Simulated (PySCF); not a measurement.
**C₅H₆FO₃−: NMR shifts and electronic excitations in gas and solvents**

Aim: compute the NMR shifts and electronic excitations of C₅H₆FO₃− (`CO[C@@]1(F)C[C@H]1C(=O)[O-]`), and see what a dielectric continuum does where one was used.

The runs use PySCF 2.14.0, with density-fitted response routines of our own; the level of theory stands in each step. All values are computed, except where a source is named. Atoms count from 0, in the outputs and in this text.

### Step 1. Starting geometry

15 atoms, charge -1, multiplicity 1; geometry from: GFN2-xTB.

Bonds of the start (Å): C0–O1 1.43, O1–C2 1.36, C2–F3 1.42, C2–C4 1.49, C4–C5 1.51, C5–C6 1.59, C6–O7 1.23, C6–O8 1.24, C5–C2 1.48, C0–H9 1.09, C0–H10 1.09, C0–H11 1.10, C4–H12 1.08, C4–H13 1.08, C5–H14 1.08.

### Step 2. Geometry optimisation at PBE0-D3(BJ)/def2-SVP

What the job is given:

```
{"job": {"xc": "PBE0", "basis": "def2-SVP", "d3": "d3bj", "grid": 1, "kind": "geom"}, "charge": -1, "multiplicity": 1}
C     -1.769921     0.602553    -0.782870
O     -0.792769    -0.366479    -1.153466
C     -0.140721    -0.917921    -0.094534
F     -0.944135    -1.941512     0.465880
C      1.317283    -1.219170    -0.116304
C      0.754507    -0.208928     0.852613
C      1.079584     1.332769     0.621206
O      2.064770     1.566448    -0.076247
O      0.290824     2.103280     1.181924
H     -2.112405     1.054523    -1.712127
H     -1.332179     1.362019    -0.130581
H     -2.610536     0.120200    -0.271904
H      1.638641    -2.191688     0.230704
H      1.889413    -0.804913    -0.933648
H      0.663231    -0.483191     1.897442
```

Started as:

```sh
OMP_NUM_THREADS=1 python probes_run.py task.json out
```

One launch serves the whole session: the jobs run in the order shown.

Log:

```text
step   0  E = -518.73660369  max force = 0.016627
step   1  E = -518.73690588  max force = 0.010234
step   2  E = -518.73769688  max force = 0.008122
step   3  E = -518.73862237  max force = 0.005848
step   4  E = -518.73888751  max force = 0.006252
step   5  E = -518.73915573  max force = 0.002127
step   6  E = -518.73920408  max force = 0.001500
step   7  E = -518.73924808  max force = 0.000570
step   8  E = -518.73926665  max force = 0.000590
step   9  E = -518.73928130  max force = 0.000705
step  10  E = -518.73928818  max force = 0.000786
step  11  E = -518.73929575  max force = 0.000341
optimisation converged
```

Wall time 5.8 min (1 thread, shared host).

Step by step:

| step | energy from step 0 (eV) | largest force component (eV/Å) |
| --- | --- | --- |
| 0 | 0.0000 | 0.8550 |
| 1 | -0.0082 | 0.5263 |
| 2 | -0.0297 | 0.4177 |
| 3 | -0.0549 | 0.3007 |
| 4 | -0.0621 | 0.3215 |
| 5 | -0.0694 | 0.1094 |
| 6 | -0.0708 | 0.0771 |
| 7 | -0.0720 | 0.0293 |
| 8 | -0.0725 | 0.0303 |
| 9 | -0.0729 | 0.0363 |
| 10 | -0.0730 | 0.0404 |
| 11 | -0.0733 | 0.0175 |

Distances of close pairs at the start and the end, largest changes first:

| bond | before (Å) | after (Å) | change (Å) |
| --- | --- | --- | --- |
| C5–C6 | 1.592 | 1.561 | -0.031 |
| C2–F3 | 1.417 | 1.387 | -0.030 |
| C4–H13 | 1.080 | 1.095 | +0.015 |
| C2–C4 | 1.489 | 1.475 | -0.014 |
| C4–H12 | 1.081 | 1.094 | +0.013 |
| C4–C5 | 1.509 | 1.521 | +0.013 |
| C0–O1 | 1.425 | 1.413 | -0.012 |
| C6–O8 | 1.237 | 1.249 | +0.012 |

The next job starts from the end point, and lists it.

| at the end point | value |
| --- | --- |
| point group (found at 0.08 Å tolerance) | C1 |
| rotational constants (GHz, main isotopes) | 2.473, 1.384, 1.165 |

### Step 3. Nuclear shieldings: PBE0/pcSseg-1 in chloroform

What the job is given:

```
{"job": {"kind": "nmr", "xc": "PBE0", "basis": "pcSseg-1", "solvent": "chloroform", "pop": true}, "charge": -1, "multiplicity": 1}
C     -1.391953     1.184006    -0.796299
O     -0.643224     0.079037    -1.260817
C     -0.359668    -0.820326    -0.284656
F     -1.473178    -1.596958    -0.002452
C      0.939500    -1.517101    -0.233806
C      0.541685    -0.535089     0.857728
C      1.274019     0.841945     0.931329
O      2.275322     0.972725     0.212190
O      0.723514     1.654427     1.703663
H     -1.367668     1.948271    -1.586623
H     -0.950662     1.592488     0.130033
H     -2.443937     0.897262    -0.611255
H      0.928625    -2.594230    -0.040472
H      1.740817    -1.115277    -0.862682
H      0.199456    -0.928368     1.820256
```

Method: GIAO PBE0/pcSseg-1 NMR shielding, non-relativistic, IEF-PCM chloroform.

Log:

```text
coarse grid: 13496 points
cycle   1  E = -518.7903255605  dE =  1.491e+00  |g| = 1.226e+00  |ddm| = 3.509e+00
cycle   2  E = -518.4546769459  dE =  3.356e-01  |g| = 1.863e+00  |ddm| = 2.714e+00
cycle   3  E = -519.0533861606  dE = -5.987e-01  |g| = 1.535e-01  |ddm| = 1.856e+00
cycle   4  E = -519.0582225190  dE = -4.836e-03  |g| = 5.554e-02  |ddm| = 1.722e-01
cycle   5  E = -519.0588438065  dE = -6.213e-04  |g| = 1.657e-02  |ddm| = 5.062e-02
cycle   6  E = -519.0588882651  dE = -4.446e-05  |g| = 6.812e-03  |ddm| = 1.576e-02
cycle   7  E = -519.0588957260  dE = -7.461e-06  |g| = 2.261e-03  |ddm| = 6.021e-03
final grid: 133504 points
cycle   8  E = -519.1503534627  dE = -2.719e-05  |g| = 1.537e-02  |ddm| = 3.141e-02
cycle   9  E = -519.1502892377  dE =  6.422e-05  |g| = 2.449e-02  |ddm| = 2.857e-02
cycle  10  E = -519.1503950360  dE = -1.058e-04  |g| = 1.780e-03  |ddm| = 1.808e-02
cycle  11  E = -519.1503955969  dE = -5.609e-07  |g| = 4.678e-04  |ddm| = 1.459e-03
cycle  12  E = -519.1503956278  dE = -3.091e-08  |g| = 2.030e-04  |ddm| = 4.576e-04
cycle  13  E = -519.1503956361  dE = -8.209e-09  |g| = 3.691e-05  |ddm| = 1.545e-04
cycle  14  E = -519.1503956363  dE = -2.013e-10  |g| = 1.343e-05  |ddm| = 3.412e-05
converged SCF energy = -519.1503956363

GIAO shielding tensors (ppm)
atom      isotropic    diamagn.    paramagn.     s11        s22        s33       span
  0 C      129.135     246.756    -117.621     96.591    107.541    183.274     86.683
  1 O      268.872     397.395    -128.523    185.914    295.774    324.929    139.015
  2 C       77.280     243.919    -166.639     55.162     56.948    119.731     64.569
  3 F      329.957     477.469    -147.512    201.663    372.655    415.553    213.890
  4 C      166.137     256.847     -90.710    145.234    158.487    194.691     49.457
  5 C      150.207     258.291    -108.084    120.553    134.528    195.539     74.985
  6 C       14.268     243.202    -228.934    -74.218     48.549     68.473    142.692
  7 O        2.695     406.336    -403.641   -227.344    -38.616    274.046    501.390
  8 O       -3.618     407.489    -411.107   -237.692    -17.797    244.637    482.328
  9 H       27.992      29.011      -1.020     24.434     25.374     34.167      9.733
 10 H       26.368      30.494      -4.125     20.052     28.165     30.888     10.836
 11 H       27.756      29.451      -1.694     23.627     25.522     34.119     10.492
 12 H       30.322      30.857      -0.535     25.193     27.469     38.305     13.112
 13 H       29.891      31.700      -1.810     25.164     27.856     36.652     11.489
 14 H       29.393      32.848      -3.455     25.018     28.241     34.919      9.901
```

It took 80 s on 1 thread, shared host.

Shifts follow as δ = σ(reference) − σ, with reference shieldings (ppm) from runs at the same level and on the same kind of geometry: 1H TMS 31.25, 13C TMS 185.2, 19F CFCl3 179.6, 17O H2O 341.0. The references are single molecules in the same continuum, so shifts against H2O, NH3, PH3, H3PO4 or CFCl3 are not on the usual liquid scales and can be off by tens of ppm. Atoms listed in one row are averaged.

| atoms | environment | σ (ppm) | δ (ppm) |
| --- | --- | --- | --- |
| C6 | carboxylate carbon | 14.3 | 170.9 |
| C2 | three-membered-ring carbon bearing a halogen | 77.3 | 107.9 |
| C0 | methyl carbon bonded to O | 129.1 | 56.0 |
| C5 | three-membered-ring carbon | 150.2 | 35.0 |
| C4 | three-membered-ring carbon | 166.1 | 19.0 |
| H9, H10, H11 | hydrogen on a methyl carbon bonded to O | 27.37 | 3.88 |
| H14 | hydrogen on a three-membered-ring carbon | 29.39 | 1.85 |
| H13 | hydrogen on a three-membered-ring carbon | 29.89 | 1.36 |
| H12 | hydrogen on a three-membered-ring carbon | 30.32 | 0.92 |
| O8 | carboxylate oxygen | -3.6 | 344.6 |
| O7 | carboxylate oxygen | 2.7 | 338.3 |
| O1 | ether oxygen | 268.9 | 72.1 |
| F3 | fluorine on an sp3 carbon | 330.0 | -150.3 |

Charges from the same density, by scheme (e):

| atoms | Mulliken | IAO | Hirshfeld | ESP fit |
| --- | --- | --- | --- | --- |
| C0 | -0.06 | -0.21 | -0.05 | -0.17 |
| O1 | -0.49 | -0.38 | -0.15 | -0.33 |
| C2 | 0.39 | 0.46 | 0.13 | 0.40 |
| F3 | -0.34 | -0.35 | -0.15 | -0.26 |
| C4 | -0.16 | -0.33 | -0.13 | -0.50 |
| C5 | -0.35 | -0.25 | -0.09 | -0.17 |
| C6 | 0.45 | 0.51 | 0.11 | 0.74 |
| O7 | -0.57 | -0.66 | -0.43 | -0.73 |
| O8 | -0.61 | -0.68 | -0.45 | -0.79 |

Mayer bond orders: C0–O1 0.89, O1–C2 1.04, C2–F3 0.87, C2–C4 0.99, C4–C5 0.87, C5–C6 0.86, C6–O7 1.77, C6–O8 1.68, C5–C2 0.95.

Ring of atoms C2, C4, C5: NICS(0) -35.9, NICS(1) -7.5, NICS(1)zz -15.7 ppm (means of both faces).

In rings of three or four atoms NICS is ruled by the nearby σ bonds, so it says little on aromaticity.

### Step 4. Nuclear shieldings: PBE0/pcSseg-1 in tetrahydrofuran

Settings changed since step 3:

```diff
@@ -1,2 +1,2 @@
-{"job": {"kind": "nmr", "xc": "PBE0", "basis": "pcSseg-1", "solvent": "chloroform", "pop": true}, "charge": -1, "multiplicity": 1}
+{"job": {"kind": "nmr", "xc": "PBE0", "basis": "pcSseg-1", "solvent": "tetrahydrofuran", "pop": false}, "charge": -1, "multiplicity": 1}
 C     -1.391953     1.184006    -0.796299
```

With the program's defaults for keys left out, this is: GIAO PBE0/pcSseg-1 NMR shielding, non-relativistic, IEF-PCM tetrahydrofuran.

Log:

```text
coarse grid: 13496 points
cycle   1  E = -518.8001796409  dE =  1.481e+00  |g| = 1.225e+00  |ddm| = 3.508e+00
cycle   2  E = -518.4715020757  dE =  3.287e-01  |g| = 1.852e+00  |ddm| = 2.665e+00
cycle   3  E = -519.0619702571  dE = -5.905e-01  |g| = 1.499e-01  |ddm| = 1.812e+00
cycle   4  E = -519.0666084441  dE = -4.638e-03  |g| = 5.385e-02  |ddm| = 1.677e-01
cycle   5  E = -519.0672023061  dE = -5.939e-04  |g| = 1.510e-02  |ddm| = 4.893e-02
cycle   6  E = -519.0672398314  dE = -3.753e-05  |g| = 6.150e-03  |ddm| = 1.414e-02
cycle   7  E = -519.0672457319  dE = -5.901e-06  |g| = 2.214e-03  |ddm| = 5.495e-03
final grid: 133504 points
cycle   8  E = -519.1586938850  dE = -2.714e-05  |g| = 1.543e-02  |ddm| = 3.139e-02
cycle   9  E = -519.1586300666  dE =  6.382e-05  |g| = 2.449e-02  |ddm| = 2.844e-02
cycle  10  E = -519.1587357618  dE = -1.057e-04  |g| = 1.793e-03  |ddm| = 1.796e-02
cycle  11  E = -519.1587363331  dE = -5.713e-07  |g| = 4.582e-04  |ddm| = 1.456e-03
cycle  12  E = -519.1587363625  dE = -2.948e-08  |g| = 1.993e-04  |ddm| = 4.463e-04
cycle  13  E = -519.1587363705  dE = -7.924e-09  |g| = 3.638e-05  |ddm| = 1.512e-04
cycle  14  E = -519.1587363707  dE = -1.944e-10  |g| = 1.327e-05  |ddm| = 3.334e-05
converged SCF energy = -519.1587363707

GIAO shielding tensors (ppm)
atom      isotropic    diamagn.    paramagn.     s11        s22        s33       span
  0 C      129.111     246.817    -117.707     96.456    107.457    183.419     86.963
  1 O      269.019     397.523    -128.504    185.767    295.985    325.306    139.539
  2 C       77.237     243.852    -166.615     55.279     56.795    119.637     64.357
  3 F      329.770     477.419    -147.649    201.464    372.447    415.398    213.935
  4 C      166.155     256.853     -90.698    145.240    158.478    194.748     49.508
  5 C      150.184     258.457    -108.273    120.480    134.388    195.683     75.203
  6 C       13.693     243.341    -229.648    -73.743     45.970     68.853    142.596
  7 O        4.698     406.470    -401.772   -224.419    -35.688    274.200    498.619
  8 O       -2.123     407.611    -409.733   -235.821    -15.916    245.368    481.189
  9 H       27.938      28.943      -1.006     24.373     25.312     34.128      9.755
 10 H       26.438      30.585      -4.147     20.125     28.263     30.927     10.801
 11 H       27.698      29.375      -1.677     23.574     25.454     34.066     10.492
 12 H       30.230      30.750      -0.520     25.090     27.336     38.265     13.175
 13 H       29.909      31.721      -1.812     25.185     27.884     36.658     11.473
 14 H       29.352      32.795      -3.443     24.962     28.187     34.907      9.945
```

It took 70 s on 1 thread, shared host.

In short: δ C6 171.6, C2 108.0, C0 56.2, C5 35.1, H9 3.89, H14 1.89 ppm (means over like atoms).

(Part 1 of 2 ends here.)
